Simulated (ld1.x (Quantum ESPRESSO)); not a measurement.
# Fe: generating and testing a TM potential, part 2 of 2

Aim: build the potential from the settings below, then test how well it stands in for the atom: other configurations, scattering, ghost states and the plane-wave cutoff that it needs.

ld1.x (Quantum ESPRESSO) 7.5; PBE, scalar-relativistic. Earlier steps stand in the parts before.

## Step 3: Transferability test

Contents of Fe.test.in:

```
 &input
   title='Fe', zed=26., rel=1, dft='PBE', iswitch=2,
   config='[Ar] 3d6 4s2 4p0'
 /
 &test
   file_pseudo='Fe.UPF', nconf=8,
   configts(1)='3p6 3d6 4s2 4p0',
   configts(2)='3p6 3d6 4s1 4p0',
   configts(3)='3p6 3d6 4s0 4p0',
   configts(4)='3p6 3d5 4s0 4p0',
   configts(5)='3p6 3d5 4s2 4p1',
   configts(6)='3p6 3d7 4s1 4p0',
   configts(7)='3p6 3d6.5 4s1.5 4p0',
   configts(8)='3p6 3d5 4s2 4p0'
 /
```

Started as:

```bash
$ ld1.x < Fe.test.in > Fe.test.out
```

Fe.test.out, the pseudopotential blocks, each with the warnings that came before it:

```text
     ---------------------- Testing the pseudopotential ----------------------

     Fe
     scalar relativistic calculation

     atomic number is 26.00   valence charge is 14.00
     dft =PBE   lsd =0 sic =0 latt =0  beta=0.20 tr2=1.0E-14
     mesh =1191 r(mesh) = 101.18024 xmin = -7.00 dx = 0.01250

     n l     nl             e AE (Ry)        e PS (Ry)    De AE-PS (Ry)
     2 1     3P   1( 6.00)       -4.41305       -4.41308        0.00003
     3 2     3D   1( 6.00)       -0.55159       -0.55158       -0.00001
     1 0     4S   1( 2.00)       -0.38894       -0.38894        0.00000
     3 1     4P   1( 0.00)       -0.09741       -0.09367       -0.00374

     eps = 3.3E-15  iter =  9

     Etot =   -2544.902313 Ry,   -1272.451157 Ha,  -34625.159902 eV
     Etotps =  -183.853329 Ry,     -91.926665 Ha,   -2501.451975 eV

     Ekin =     124.888947 Ry,      62.444473 Ha,    1699.200683 eV
     Encl =    -361.310637 Ry,    -180.655319 Ha,   -4915.881655 eV
     Ehrt =     153.440992 Ry,      76.720496 Ha,    2087.671055 eV
     Ecxc =     -28.721402 Ry,     -14.360701 Ha,    -390.774578 eV
     (Ecc =      -4.544130 Ry,      -2.272065 Ha,     -61.826033 eV)
     Epseu=     -72.151229 Ry,     -36.075614 Ha,    -981.667480 eV

     ---------------------- End of pseudopotential test ----------------------

     BEWARE! Errors in PS-KS equations
     Warning: n=1, l=0 expected 0 nodes, found 1
     Warning: n=2, l=1 expected 0 nodes, found 1
     Warning: n=3, l=2 expected 0 nodes, found 1
     ---------------------- Testing the pseudopotential ----------------------

     Fe
     scalar relativistic calculation

     atomic number is 26.00   valence charge is 14.00
     dft =PBE   lsd =0 sic =0 latt =0  beta=0.20 tr2=1.0E-14
     mesh =1191 r(mesh) = 101.18024 xmin = -7.00 dx = 0.01250

     n l     nl             e AE (Ry)        e PS (Ry)    De AE-PS (Ry)
     2 1     3P   1( 6.00)       -5.04068       -5.75842        0.71774  !
     3 2     3D   1( 6.00)       -1.17273       -1.88191        0.70918  !
     1 0     4S   1( 1.00)       -0.90612       -0.90612        0.00000
     3 1     4P   1( 0.00)       -0.53939       -0.42066       -0.11873  !

     eps = 6.9E-15  iter = 18

     Etot =   -2544.260749 Ry,   -1272.130374 Ha,  -34616.430970 eV
     Etotps =  -182.923740 Ry,     -91.461870 Ha,   -2488.804270 eV
     dEtot_ae =       0.641565 Ry
     dEtot_ps =       0.929589 Ry,   Delta E=      -0.288024 Ry

     Ekin =     125.698742 Ry,      62.849371 Ha,    1710.218515 eV
     Encl =    -342.550748 Ry,    -171.275374 Ha,   -4660.640356 eV
     Ehrt =     136.104741 Ry,      68.052370 Ha,    1851.799337 eV
     Ecxc =     -28.020586 Ry,     -14.010293 Ha,    -381.239496 eV
     (Ecc =      -4.544130 Ry,      -2.272065 Ha,     -61.826033 eV)
     Epseu=     -74.155889 Ry,     -37.077945 Ha,   -1008.942270 eV

     ---------------------- End of pseudopotential test ----------------------

     ---------------------- Testing the pseudopotential ----------------------

     Fe
     scalar relativistic calculation

     atomic number is 26.00   valence charge is 14.00
     dft =PBE   lsd =0 sic =0 latt =0  beta=0.20 tr2=1.0E-14
     mesh =1191 r(mesh) = 101.18024 xmin = -7.00 dx = 0.01250

     n l     nl             e AE (Ry)        e PS (Ry)    De AE-PS (Ry)
     2 1     3P   1( 6.00)       -5.77068       -5.75842       -0.01226  !
     3 2     3D   1( 6.00)       -1.89018       -1.88191       -0.00828  !
     1 0     4S   1( 0.00)       -1.48462       -1.48462        0.00000
     3 1     4P   1( 0.00)       -1.05088       -1.03990       -0.01098  !

     eps = 6.9E-16  iter =  7

     Etot =   -2543.069838 Ry,   -1271.534919 Ha,  -34600.227810 eV
     Etotps =  -182.017617 Ry,     -91.008808 Ha,   -2476.475837 eV
     dEtot_ae =       1.832475 Ry
     dEtot_ps =       1.835712 Ry,   Delta E=      -0.003237 Ry

     Ekin =     126.604865 Ry,      63.302432 Ha,    1722.546941 eV
     Encl =    -342.550747 Ry,    -171.275374 Ha,   -4660.640349 eV
     Ehrt =     136.104741 Ry,      68.052370 Ha,    1851.799332 eV
     Ecxc =     -28.020586 Ry,     -14.010293 Ha,    -381.239495 eV
     (Ecc =      -4.544130 Ry,      -2.272065 Ha,     -61.826033 eV)
     Epseu=     -74.155889 Ry,     -37.077944 Ha,   -1008.942266 eV

     ---------------------- End of pseudopotential test ----------------------

     ---------------------- Testing the pseudopotential ----------------------

     Fe
     scalar relativistic calculation

     atomic number is 26.00   valence charge is 14.00
     dft =PBE   lsd =0 sic =0 latt =0  beta=0.20 tr2=1.0E-14
     mesh =1191 r(mesh) = 101.18024 xmin = -7.00 dx = 0.01250

     n l     nl             e AE (Ry)        e PS (Ry)    De AE-PS (Ry)
     2 1     3P   1( 6.00)       -7.12652       -7.12529       -0.00123
     3 2     3D   1( 5.00)       -3.17627       -3.17412       -0.00216
     1 0     4S   1( 0.00)       -2.30054       -2.30054        0.00000
     3 1     4P   1( 0.00)       -1.77381       -1.75239       -0.02142  !

     eps = 1.3E-15  iter =  9

     Etot =   -2540.554477 Ry,   -1270.277238 Ha,  -34566.004573 eV
     Etotps =  -179.508149 Ry,     -89.754075 Ha,   -2442.332790 eV
     dEtot_ae =       4.347837 Ry
     dEtot_ps =       4.345180 Ry,   Delta E=       0.002657 Ry

     Ekin =     121.094658 Ry,      60.547329 Ha,    1647.576750 eV
     Encl =    -322.808533 Ry,    -161.404267 Ha,   -4392.033839 eV
     Ehrt =     120.478896 Ry,      60.239448 Ha,    1639.198888 eV
     Ecxc =     -26.762936 Ry,     -13.381468 Ha,    -364.128290 eV
     (Ecc =      -4.544130 Ry,      -2.272065 Ha,     -61.826033 eV)
     Epseu=     -71.510234 Ry,     -35.755117 Ha,    -972.946299 eV

     ---------------------- End of pseudopotential test ----------------------

     BEWARE! Errors in PS-KS equations
     Warning: n=3, l=1 expected 1 nodes, found 2
     ---------------------- Testing the pseudopotential ----------------------

     Fe
     scalar relativistic calculation

     atomic number is 26.00   valence charge is 14.00
     dft =PBE   lsd =0 sic =0 latt =0  beta=0.20 tr2=1.0E-14
     mesh =1191 r(mesh) = 101.18024 xmin = -7.00 dx = 0.01250

     n l     nl             e AE (Ry)        e PS (Ry)    De AE-PS (Ry)
     2 1     3P   1( 6.00)       -4.95814       -2.00789       -2.95025  !
     3 2     3D   1( 5.00)       -1.03667       -0.38617       -0.65050  !
     1 0     4S   1( 2.00)       -0.55032       -0.55032        0.00000
     3 1     4P   1( 1.00)       -0.19301       -0.15107       -0.04195  !

     eps = 9.3E-15  iter = 46

     Etot =   -2544.259401 Ry,   -1272.129701 Ha,  -34616.412636 eV
     Etotps =   -19.774011 Ry,      -9.887006 Ha,    -269.039131 eV
     dEtot_ae =       0.642912 Ry
     dEtot_ps =     164.079318 Ry,   Delta E=    -163.436405 Ry

     Ekin =     -15.229882 Ry,      -7.614941 Ha,    -207.213098 eV
     Encl =       0.000000 Ry,       0.000000 Ha,       0.000000 eV
     Ehrt =       0.000000 Ry,       0.000000 Ha,       0.000000 eV
     Ecxc =      -4.544130 Ry,      -2.272065 Ha,     -61.826033 eV
     (Ecc =      -4.544130 Ry,      -2.272065 Ha,     -61.826033 eV)

     ---------------------- End of pseudopotential test ----------------------

     BEWARE! Errors in PS-KS equations
     ---------------------- Testing the pseudopotential ----------------------

     Fe
     scalar relativistic calculation

     atomic number is 26.00   valence charge is 14.00
     dft =PBE   lsd =0 sic =0 latt =0  beta=0.20 tr2=1.0E-14
     mesh =1191 r(mesh) = 101.18024 xmin = -7.00 dx = 0.01250

     n l     nl             e AE (Ry)        e PS (Ry)    De AE-PS (Ry)
     2 1     3P   1( 6.00)       -4.08978       -0.07217       -4.01761  !
     3 2     3D   1( 7.00)       -0.28033       -0.00516       -0.27517  !
     1 0     4S   1( 1.00)       -0.31273       -0.40654        0.09382  !
     3 1     4P   1( 0.00)       -0.06376       -0.06376        0.00000

     eps = 2.3E-18  iter = 27

     Etot =   -2544.960455 Ry,   -1272.480228 Ha,  -34625.950962 eV
     Etotps =    -5.419824 Ry,      -2.709912 Ha,     -73.740461 eV
     dEtot_ae =      -0.058142 Ry
     dEtot_ps =     178.433505 Ry,   Delta E=    -178.491647 Ry

     Ekin =      -0.875694 Ry,      -0.437847 Ha,     -11.914428 eV
     Encl =       0.000000 Ry,       0.000000 Ha,       0.000000 eV
     Ehrt =       0.000000 Ry,       0.000000 Ha,       0.000000 eV
     Ecxc =      -4.544130 Ry,      -2.272065 Ha,     -61.826033 eV
     (Ecc =      -4.544130 Ry,      -2.272065 Ha,     -61.826033 eV)

     ---------------------- End of pseudopotential test ----------------------

     BEWARE! Errors in PS-KS equations
     ---------------------- Testing the pseudopotential ----------------------

     Fe
     scalar relativistic calculation

     atomic number is 26.00   valence charge is 14.00
     dft =PBE   lsd =0 sic =0 latt =0  beta=0.20 tr2=1.0E-14
     mesh =1191 r(mesh) = 101.18024 xmin = -7.00 dx = 0.01250

     n l     nl             e AE (Ry)        e PS (Ry)    De AE-PS (Ry)
     2 1     3P   1( 6.00)       -4.23729       -1.46183       -2.77546  !
     3 2     3D   1( 6.50)       -0.40285       -0.06167       -0.34118  !
     1 0     4S   1( 1.50)       -0.34832       -0.45282        0.10450  !
     3 1     4P   1( 0.00)       -0.07918       -0.07918        0.00000

     eps = 8.3E-15  iter = 32

     Etot =   -2544.955774 Ry,   -1272.477887 Ha,  -34625.887277 eV
     Etotps =   -14.395228 Ry,      -7.197614 Ha,    -195.857061 eV
     dEtot_ae =      -0.053461 Ry
     dEtot_ps =     169.458101 Ry,   Delta E=    -169.511562 Ry

     Ekin =      -9.851099 Ry,      -4.925549 Ha,    -134.031027 eV
     Encl =       0.000000 Ry,       0.000000 Ha,       0.000000 eV
     Ehrt =       0.000000 Ry,       0.000000 Ha,       0.000000 eV
     Ecxc =      -4.544130 Ry,      -2.272065 Ha,     -61.826033 eV
     (Ecc =      -4.544130 Ry,      -2.272065 Ha,     -61.826033 eV)

     ---------------------- End of pseudopotential test ----------------------

     BEWARE! Errors in PS-KS equations
     ---------------------- Testing the pseudopotential ----------------------

     Fe
     scalar relativistic calculation

     atomic number is 26.00   valence charge is 14.00
     dft =PBE   lsd =0 sic =0 latt =0  beta=0.20 tr2=1.0E-14
     mesh =1191 r(mesh) = 101.18024 xmin = -7.00 dx = 0.01250

     n l     nl             e AE (Ry)        e PS (Ry)    De AE-PS (Ry)
     2 1     3P   1( 6.00)       -5.50615       -7.12529        1.61914  !
     3 2     3D   1( 5.00)       -1.58249       -3.17412        1.59162  !
     1 0     4S   1( 2.00)       -1.03275       -1.03275        0.00000
     3 1     4P   1( 0.00)       -0.62443       -0.79337        0.16894  !

     eps = 1.9E-15  iter = 47

     Etot =   -2543.858154 Ry,   -1271.929077 Ha,  -34610.953398 eV
     Etotps =  -181.573643 Ry,     -90.786821 Ha,   -2470.435265 eV
     dEtot_ae =       1.044159 Ry
     dEtot_ps =       2.279686 Ry,   Delta E=      -1.235527 Ry

     Ekin =     119.029164 Ry,      59.514582 Ha,    1619.474275 eV
     Encl =    -322.808533 Ry,    -161.404267 Ha,   -4392.033839 eV
     Ehrt =     120.478896 Ry,      60.239448 Ha,    1639.198888 eV
     Ecxc =     -26.762936 Ry,     -13.381468 Ha,    -364.128291 eV
     (Ecc =      -4.544130 Ry,      -2.272065 Ha,     -61.826033 eV)
     Epseu=     -71.510234 Ry,     -35.755117 Ha,    -972.946299 eV

     ---------------------- End of pseudopotential test ----------------------
```

5 tests gave no usable energy difference (3p6 3d6 4s1 4p0; 3p6 3d5 4s2 4p1; 3p6 3d7 4s1 4p0; 3p6 3d6.5 4s1.5 4p0; others).

Energies count from the reference configuration 3p6 3d6 4s2 4p0; the error is all-electron less pseudo.

```tsv
valence configuration	charge	ΔE all-electron (eV)	error AE − PS (meV)
3p6 3d6 4s0 4p0	+2	24.932	-44
3p6 3d5 4s0 4p0	+3	59.155	+36
```

## Step 4: Scattering by logarithmic derivatives

Taken from the files of the generation run. The phase is arctan(r·u′/u) with u = r·R, unwrapped, with energies in Ry. A pole is an energy at which the radial function vanishes at the test radius. The pseudo phase is shifted by a multiple of π to meet the all-electron one at the reference energy. Levels narrower than the energy grid can be missing from the poles. The last column is the largest difference on the grid between −1 and +1 Ry.

| channel | radius (bohr) | reference (Ry) | poles AE | poles PS | window around the reference with phases within 0.05 rad (Ry) | largest difference near zero (rad) |
| --- | --- | --- | --- | --- | --- | --- |
| s | 2.31 | -0.39 | 2.65 | -0.49, 2.79 | above -0.5 | 3.122 |
| p | 2.31 | -4.41 | -4.37, 3.80 | -4.37, 4.02 | below 0.2 | 0.097 |
| d | 2.31 | -0.55 | -0.33 | -0.33 | below 1.7 | 0.008 |

Phases (rad) along the scan:

```tsv
E (Ry)	s AE	s PS	p AE	p PS
-6.00	1.382	4.516	1.378	1.378
-5.48	1.369	4.504	1.364	1.364
-4.96	1.355	4.491	1.337	1.337
-4.44	1.338	4.474	-0.676	-0.677
-3.92	1.318	4.454	-1.769	-1.769
-3.40	1.292	4.427	-1.803	-1.802
-2.88	1.257	4.392	-1.831	-1.830
-2.36	1.208	4.340	-1.864	-1.863
-1.84	1.131	4.261	-1.907	-1.905
-1.32	0.994	4.120	-1.969	-1.966
-0.80	0.697	3.818	-2.070	-2.063
-0.28	-0.029	-0.024	-2.258	-2.240
0.24	-0.862	-0.834	-2.686	-2.632
0.76	-1.226	-1.203	-3.527	-3.430
1.28	-1.389	-1.371	-4.144	-4.087
1.80	-1.480	-1.465	-4.409	-4.376
2.32	-1.541	-1.527	-4.541	-4.518
2.84	-1.587	-1.575	-4.621	-4.602
3.36	-1.626	-1.615	-4.676	-4.659
3.88	-1.663	-1.653	-4.719	-4.702
4.40	-1.701	-1.692	-4.756	-4.738
4.92	-1.745	-1.740	-4.790	-4.771
```

## Step 5: Plane-wave convergence, by spherical Bessel functions

A separate test, outside the generator: the pseudo-atom's Hamiltonian at the reference potential is diagonalised in spherical Bessel functions j_l(qr) that vanish at 20 bohr, with q² up to the cutoff.

All-electron valence levels (Ry): 4s -0.3889, 3p -4.4131, 4p -0.0974, 3d -0.5516. The lowest levels of each channel (Ry) by cutoff; the last column sums, over occupied levels, occupation times the distance from the level at 400 Ry. A positive value at high cutoff is not a bound level.

```tsv
cutoff (Ry)	s #1	s #2	p #1	p #2	d #1	f #1	Σ f·Δε (mRy)
8	-0.3866	0.0035	-1.4775	-0.0154	0.0570	0.1111	21268.9
15	-0.3890	0.0031	-2.7951	-0.0499	0.0565	0.1111	13356.4
25	-0.4225	-0.3888	-3.8182	-0.0776	0.0560	0.1111	7214.6
40	-0.4874	-0.3889	-4.3140	-0.0911	0.0549	0.1111	4232.8
55	-0.4883	-0.3889	-4.4036	-0.0934	0.0513	0.1111	3674.5
90	-0.4884	-0.3889	-4.4124	-0.0936	-0.1956	0.1111	2139.5
120	-0.4884	-0.3889	-4.4129	-0.0936	-0.4398	0.1111	671.3
180	-0.4884	-0.3889	-4.4131	-0.0937	-0.5489	0.1111	15.7
200	-0.4884	-0.3889	-4.4131	-0.0937	-0.5511	0.1111	2.8
260	-0.4884	-0.3889	-4.4131	-0.0937	-0.5514	0.1111	1.0
300	-0.4884	-0.3889	-4.4131	-0.0937	-0.5515	0.1111	0.5
400	-0.4884	-0.3889	-4.4131	-0.0937	-0.5515	0.1111	0.0
```

The sum stays within 10 mRy from 200 Ry and within 1 mRy from 300 Ry. The sum leaves out empty levels, which can need more. Ghost test: ghost state, bound below the all-electron valence or empty levels of the same l: s at -6.6 eV.

## Step 6: Outcome

This closing draws on all 2 parts.

| quantity | value |
| --- | --- |
| cutoffs for 10 and 1 mRy, occupied levels | 200 Ry and 300 Ry |
| bound ghosts | s at -6.65 eV |
| largest test error (AE − PS) | -44 meV, for 3p6 3d6 4s0 4p0 (5 tests unsolved) |
| largest phase difference near zero energy, channels read | 3.122 rad |

**Reading.** It has a bound ghost (s), a state that the atom doesn't have, and that rules the file out. The worst unpolarised test, 3p6 3d6 4s0 4p0, is off by 44 meV on 24.9 eV; by total energies transferability rates as fair where solved. Of the tests 5 gave no usable energy difference, which is a warning in itself. It counts as very hard, with 200 Ry needed at the looser tolerance. The slowest occupied level is 3d: taken alone it needs 200 Ry to come within 1 mRy, against 70 Ry for 3p. Of the channels read, s scatters worst near zero energy, by up to 3.12 rad. A step near π is an extra or missing state, not a misfit of shape. The pseudo curves have a pole with no partner nearby in the atom's: s at -0.49 Ry.

The calculation behind this needed 3.2 s of wall time on one thread (processor not recorded).
